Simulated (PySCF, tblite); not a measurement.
# C₃H₇FGeSi: geometry, infrared bands and NMR shifts

What infrared bands and NMR shifts should C₃H₇FGeSi (`F[Si@@H]1C=C[CH2][GeH2]1`) show?

Programs: tblite 0.8.0 and PySCF 2.14.0, with density-fitted response routines of our own. Each step states its level of theory. These are calculated values for one molecule in the gas phase, unless marked as measured. Atoms count from 0, in the outputs and in this text.

## 1. The starting structure

13 atoms, charge 0, multiplicity 1; geometry from: force field or distance geometry start.

Bonds of the start (Å): F0–Si1 1.67, Si1–C2 1.84, C2–C3 1.28, C3–C4 1.44, C4–Ge5 1.95, Ge5–Si1 2.34, Si1–H6 1.45, C2–H7 1.12, C3–H8 1.15, C4–H9 1.09, C4–H10 1.14, Ge5–H11 1.50, Ge5–H12 1.54.

## 2. Optimising the geometry with GFN2-xTB

The job: settings as JSON, then the geometry in Å.

```
{"job": {"kind": "relax", "xc": "GFN2-xTB", "basis": "xTB"}, "charge": 0, "multiplicity": 1}
F      1.695500     0.551300    -1.977300
Si     1.442700     0.574600    -0.322900
C      0.949800    -1.087900     0.287300
C     -0.299600    -1.351400     0.275500
C     -1.264900    -0.381800    -0.170400
Ge    -0.661500     1.420000     0.248400
H      2.514700     1.189800     0.441500
H      1.736100    -1.805900     0.637100
H     -0.666800    -2.380300     0.647400
H     -2.287200    -0.539600     0.168600
H     -1.256900    -0.419500    -1.307500
H     -1.139300     2.486300    -0.699900
H     -0.766900     1.745000     1.754500
```

Command:

```
> OMP_NUM_THREADS=1 python probes_run.py task.json out
```

The driver reads the jobs from task.json and runs them one after another.

The log of the run:

```text
step      E/eV     max force
  0    -499.88821    4.572
  1    -500.16090    3.182
  2    -500.29562    0.695
  3    -500.34596    0.674
  4    -500.40542    0.864
  5    -500.45643    0.734
  6    -500.50506    0.748
  7    -500.54051    0.477
  8    -500.55999    0.381
  9    -500.57202    0.296
 10    -500.58145    0.246
 11    -500.59077    0.286
 12    -500.59702    0.229
 13    -500.60047    0.139
 14    -500.60309    0.160
 15    -500.60597    0.188
 16    -500.60897    0.191
 17    -500.61132    0.121
 18    -500.61286    0.108
 19    -500.61430    0.126
 20    -500.61626    0.178
 21    -500.61837    0.148
 22    -500.61999    0.095
 23    -500.62119    0.113
 24    -500.62251    0.129
 25    -500.62457    0.174
 26    -500.62763    0.192
 27    -500.63115    0.189
 28    -500.63418    0.135
 29    -500.63701    0.189
 30    -500.64099    0.234
 31    -500.64609    0.277
 32    -500.65080    0.203
 33    -500.65504    0.185
 34    -500.65944    0.220
 35    -500.66354    0.301
 36    -500.66810    0.397
 37    -500.67358    0.262
 38    -500.68041    0.204
 39    -500.68462    0.173
 40    -500.68978    0.223
 41    -500.69308    0.144
 42    -500.69456    0.174
 43    -500.69637    0.130
 44    -500.69847    0.125
 45    -500.70224    0.146
 46    -500.70443    0.126
 47    -500.70639    0.154
 48    -500.70862    0.179
 49    -500.71061    0.181
 50    -500.71174    0.113
 51    -500.71301    0.087
 52    -500.71389    0.057
 53    -500.71432    0.052
 54    -500.71460    0.044
 55    -500.71489    0.043
 56    -500.71536    0.058
 57    -500.71580    0.064
 58    -500.71609    0.039
 59    -500.71625    0.030
 60    -500.71638    0.027
 61    -500.71657    0.038
 62    -500.71679    0.048
 63    -500.71701    0.052
 64    -500.71720    0.047
 65    -500.71734    0.028
 66    -500.71744    0.024
 67    -500.71751    0.021
 68    -500.71757    0.020
 69    -500.71763    0.024
 70    -500.71770    0.018
 71    -500.71776    0.020
 72    -500.71779    0.012
 73    -500.71781    0.011
 74    -500.71782    0.007
```

Along the way: (not every step is listed)

```
step  energy from step 0 (eV)  largest force (eV/Å)
   0                   0.0000                4.5720
   1                  -0.2727                3.1816
   2                  -0.4074                0.6946
   3                  -0.4577                0.6741
   4                  -0.5172                0.8636
   5                  -0.5682                0.7339
   6                  -0.6168                0.7478
   7                  -0.6523                0.4768
   8                  -0.6718                0.3807
  14                  -0.7149                0.1600
  20                  -0.7280                0.1777
  26                  -0.7394                0.1917
  32                  -0.7626                0.2033
  38                  -0.7922                0.2040
  44                  -0.8103                0.1245
  50                  -0.8235                0.1132
  56                  -0.8271                0.0585
  62                  -0.8286                0.0478
  68                  -0.8294                0.0205
  69                  -0.8294                0.0242
  70                  -0.8295                0.0182
  71                  -0.8295                0.0201
  72                  -0.8296                0.0124
  73                  -0.8296                0.0107
  74                  -0.8296                0.0070
```

Close pairs (by a distance rule), those that changed most:

```
  bond  before (Å)  after (Å)  change (Å)
 C3–H8       1.154      1.086      -0.068
 C3–C4       1.439      1.497      +0.058
F0–Si1       1.674      1.616      -0.058
 C2–C3       1.277      1.331      +0.054
C4–Ge5       1.946      1.998      +0.053
C4–H10       1.138      1.093      -0.045
 C2–H7       1.121      1.081      -0.040
Si1–C2       1.838      1.877      +0.038
```

The next job starts from the end point, and lists it.

## 3. Vibrational analysis with GFN2-xTB

The job: settings as JSON, then the geometry in Å.

```
{"job": {"kind": "ir", "xc": "GFN2-xTB", "basis": "xTB"}, "charge": 0, "multiplicity": 1}
F      2.390683     0.941352    -1.417458
Si     1.578261     0.633099    -0.054906
C      1.009150    -1.154906    -0.030600
C     -0.293700    -1.413098     0.053599
C     -1.369066    -0.376568     0.154245
Ge    -0.593222     1.453096    -0.056120
H      2.511330     1.013185     0.994922
H      1.709658    -1.975999    -0.089994
H     -0.650093    -2.439258     0.054688
H     -1.858941    -0.484245     1.126645
H     -2.141818    -0.600266    -0.585859
H     -1.219150     2.105646    -1.261014
H     -1.077481     2.298448     1.094124
```

The log of the run:

```text
mode    cm-1     km/mol
  1      55.0      0.40
  2     138.9     10.42
  3     159.2     12.67
  4     272.3      3.41
  5     313.1     22.77
  6     347.0      6.17
  7     395.1      8.04
  8     506.8     39.66
  9     516.0    123.96
 10     543.0    153.52
 11     600.3    103.64
 12     638.8    113.58
 13     671.3     44.04
 14     680.2     54.32
 15     776.8     27.34
 16     785.6     93.39
 17     820.9    237.10
 18     864.8    203.22
 19     932.0      0.64
 20     979.9     18.33
 21    1098.5      5.59
 22    1143.3     18.00
 23    1236.1      3.14
 24    1322.2      1.46
 25    1441.0     14.15
 26    1643.7     73.76
 27    1915.4    348.94
 28    1982.5    559.40
 29    2301.4    321.51
 30    2918.6     32.89
 31    2951.0     23.64
 32    2998.0     73.70
 33    3056.6     42.48
```

The strongest bands and the atoms that carry them (share of the mass-weighted mode):

```
cm⁻¹  km/mol                       atoms
 516   124.0  H11 41 %, H6 21 %, H9 10 %
 543   153.5           H12 49 %, H6 32 %
 639   113.6            H6 46 %, C4 20 %
 821   237.1  Si1 41 %, F0 33 %, C2 15 %
 865   203.2          H12 47 %, H11 46 %
1915   348.9          H12 52 %, H11 47 %
1982   559.4          H11 51 %, H12 47 %
2301   321.5                     H6 97 %
```

## 4. Shielding tensors: PBE0/pcSseg-1

The job, as its differences from that of step 3:

```diff
@@ -1,2 +1,2 @@
-{"job": {"kind": "ir", "xc": "GFN2-xTB", "basis": "xTB"}, "charge": 0, "multiplicity": 1}
+{"job": {"kind": "nmr", "xc": "PBE0", "basis": "pcSseg-1"}, "charge": 0, "multiplicity": 1}
 F      2.390683     0.941352    -1.417458
```

Level: GIAO PBE0/pcSseg-1 NMR shielding, non-relativistic, gas phase.

The log of the run:

```text
coarse grid: 51976 points
cycle   1  E = -2583.9322463724  dE = -4.579e-02  |g| = 1.016e+00  |ddm| = 3.491e+00
cycle   2  E = -2583.8462231230  dE =  8.602e-02  |g| = 1.213e+00  |ddm| = 1.476e+00
cycle   3  E = -2584.0323873845  dE = -1.862e-01  |g| = 1.617e-01  |ddm| = 1.032e+00
cycle   4  E = -2584.0358465762  dE = -3.459e-03  |g| = 5.691e-02  |ddm| = 1.627e-01
cycle   5  E = -2584.0362552809  dE = -4.087e-04  |g| = 8.418e-03  |ddm| = 4.888e-02
cycle   6  E = -2584.0362736834  dE = -1.840e-05  |g| = 2.566e-03  |ddm| = 1.164e-02
cycle   7  E = -2584.0362750266  dE = -1.343e-06  |g| = 1.184e-03  |ddm| = 3.028e-03
final grid: 107800 points
cycle   8  E = -2584.0362995635  dE =  6.527e-07  |g| = 2.041e-03  |ddm| = 2.904e-03
cycle   9  E = -2584.0362971935  dE =  2.370e-06  |g| = 3.656e-03  |ddm| = 4.745e-03
cycle  10  E = -2584.0363006117  dE = -3.418e-06  |g| = 1.687e-04  |ddm| = 3.096e-03
cycle  11  E = -2584.0363006168  dE = -5.141e-09  |g| = 2.186e-05  |ddm| = 1.624e-04
cycle  12  E = -2584.0363006169  dE = -8.822e-11  |g| = 3.538e-06  |ddm| = 2.682e-05
converged SCF energy = -2584.0363006169

GIAO shielding tensors (ppm)
atom      isotropic    diamagn.    paramagn.     s11        s22        s33       span
  0 F      386.457     465.249     -78.792    361.230    370.466    427.676     66.447
  1 Si     324.052     876.831    -552.779    255.424    323.260    393.473    138.049
  2 C       49.945     261.149    -211.204    -53.866     44.827    158.873    212.739
  3 C       20.160     254.652    -234.491   -100.916      8.754    152.644    253.560
  4 C      164.094     252.210     -88.116    148.476    152.805    191.001     42.525
  5 Ge    1629.170    2759.098   -1129.929   1553.477   1613.133   1720.899    167.422
  6 H       25.690      27.514      -1.824     22.103     24.162     30.805      8.703
  7 H       25.100      29.914      -4.813     23.824     24.942     26.535      2.712
  8 H       24.150      30.421      -6.271     21.673     24.010     26.767      5.094
  9 H       29.681      30.714      -1.033     24.146     27.735     37.162     13.017
 10 H       29.480      30.805      -1.326     23.786     27.801     36.852     13.066
 11 H       28.020      29.862      -1.842     21.334     22.387     40.339     19.004
 12 H       28.286      29.903      -1.617     21.493     22.646     40.719     19.225
```

Run time: 42 s. Hardware: 1 thread of Arm Neoverse N1, shared host; peak memory 0.83 GiB.

Shifts follow as δ = σ(reference) − σ, with reference shieldings (ppm) from runs at the same level and on the same kind of geometry: ¹H TMS 31.72, ¹³C TMS 186.9, ²⁹Si TMS 349.2, ¹⁹F CFCl3 170.9, ⁷³Ge GeMe4 1331. The references are single molecules in the gas phase, so shifts against H2O, NH3, PH3, H3PO4 or CFCl3 are not on the usual liquid scales and can be off by tens of ppm.

```
atoms                                                     environment  σ (ppm)  δ (ppm)
   C3                                                       alkene CH     20.2    166.8
   C2                                                       alkene CH     49.9    137.0
   C4                                    allylic sp3 CH2 bonded to Ge    164.1     22.8
   H8                                        hydrogen on an alkene CH    24.15     7.57
   H7                                        hydrogen on an alkene CH    25.10     6.62
   H6  hydrogen on a silicon bonded to C, F, Ge, in a 5-membered ring    25.69     6.03
  H11   hydrogen on a germanium bonded to C, Si, in a 5-membered ring    28.02     3.70
  H12   hydrogen on a germanium bonded to C, Si, in a 5-membered ring    28.29     3.43
  H10                     hydrogen on an allylic sp3 CH2 bonded to Ge    29.48     2.24
   H9                     hydrogen on an allylic sp3 CH2 bonded to Ge    29.68     2.04
   F0                                           fluorine bonded to Si    386.5   -215.5
  Si1             silicon bonded to C, F, Ge, H, in a 5-membered ring    324.1     25.1
  Ge5            germanium bonded to C, Si, 2 H, in a 5-membered ring     1629     -298
```

The run also stored atomic charges by several schemes (e):

```
atoms  Mulliken    IAO  Hirshfeld  ESP fit
   F0     -0.42  -0.54      -0.21    -0.31
  Si1      1.07   0.96       0.35     0.68
   C2     -0.43  -0.48      -0.16    -0.46
   C3     -0.13  -0.08      -0.02    -0.05
   C4     -0.44  -0.50      -0.15    -0.03
  Ge5     -0.10   0.28       0.23    -0.06
```

Mayer bond orders: F0–Si1 0.93, Si1–C2 0.89, C2–C3 1.90, C3–C4 1.02, C4–Ge5 0.91, Ge5–Si1 0.85.

Ring of atoms Si1, C2, C3, C4, Ge5: NICS(0) -2.1, NICS(1) -3.4, NICS(1)zz -1.5 ppm (means of both faces).

## 5. Summary of results

| quantity | value |
| --- | --- |
| strongest single infrared mode (GFN2-xTB) | 1982 cm⁻¹, 559 km/mol |
| zero-point energy (GFN2-xTB) | 52.9 kcal/mol |
| ¹³C shifts against TMS (PBE0/pcSseg-1) | 166.8, 137.0, 22.8 ppm |
| ¹H shifts against TMS (PBE0/pcSseg-1) | 7.57, 6.62, 6.03, 3.70, 3.43, 2.24, 2.04 ppm |
| ¹⁹F shifts against CFCl3 (PBE0/pcSseg-1) | -215.5 ppm |
| ²⁹Si shifts against TMS (PBE0/pcSseg-1) | 25.1 ppm |
| ⁷³Ge shifts against GeMe4 (PBE0/pcSseg-1) | -298 ppm |

Relaxing lowered the energy by 0.830 eV in 74 steps; the close pair that moved most is C3–H8, from 1.154 to 1.086 Å. All 33 modes are real, so the xTB geometry is a minimum. The strongest single mode, at 1982 cm⁻¹, moves mainly H11 and H12. Unscaled tight-binding wavenumbers are off by several per cent, some by more. Its intensities can rank the bands wrongly. At PBE0/pcSseg-1: Shielding is most anisotropic at C3 (span 254 ppm, paramagnetic term -234 ppm). Spin-orbit coupling is left out, which matters for shieldings and couplings at and beside the heavy atoms.
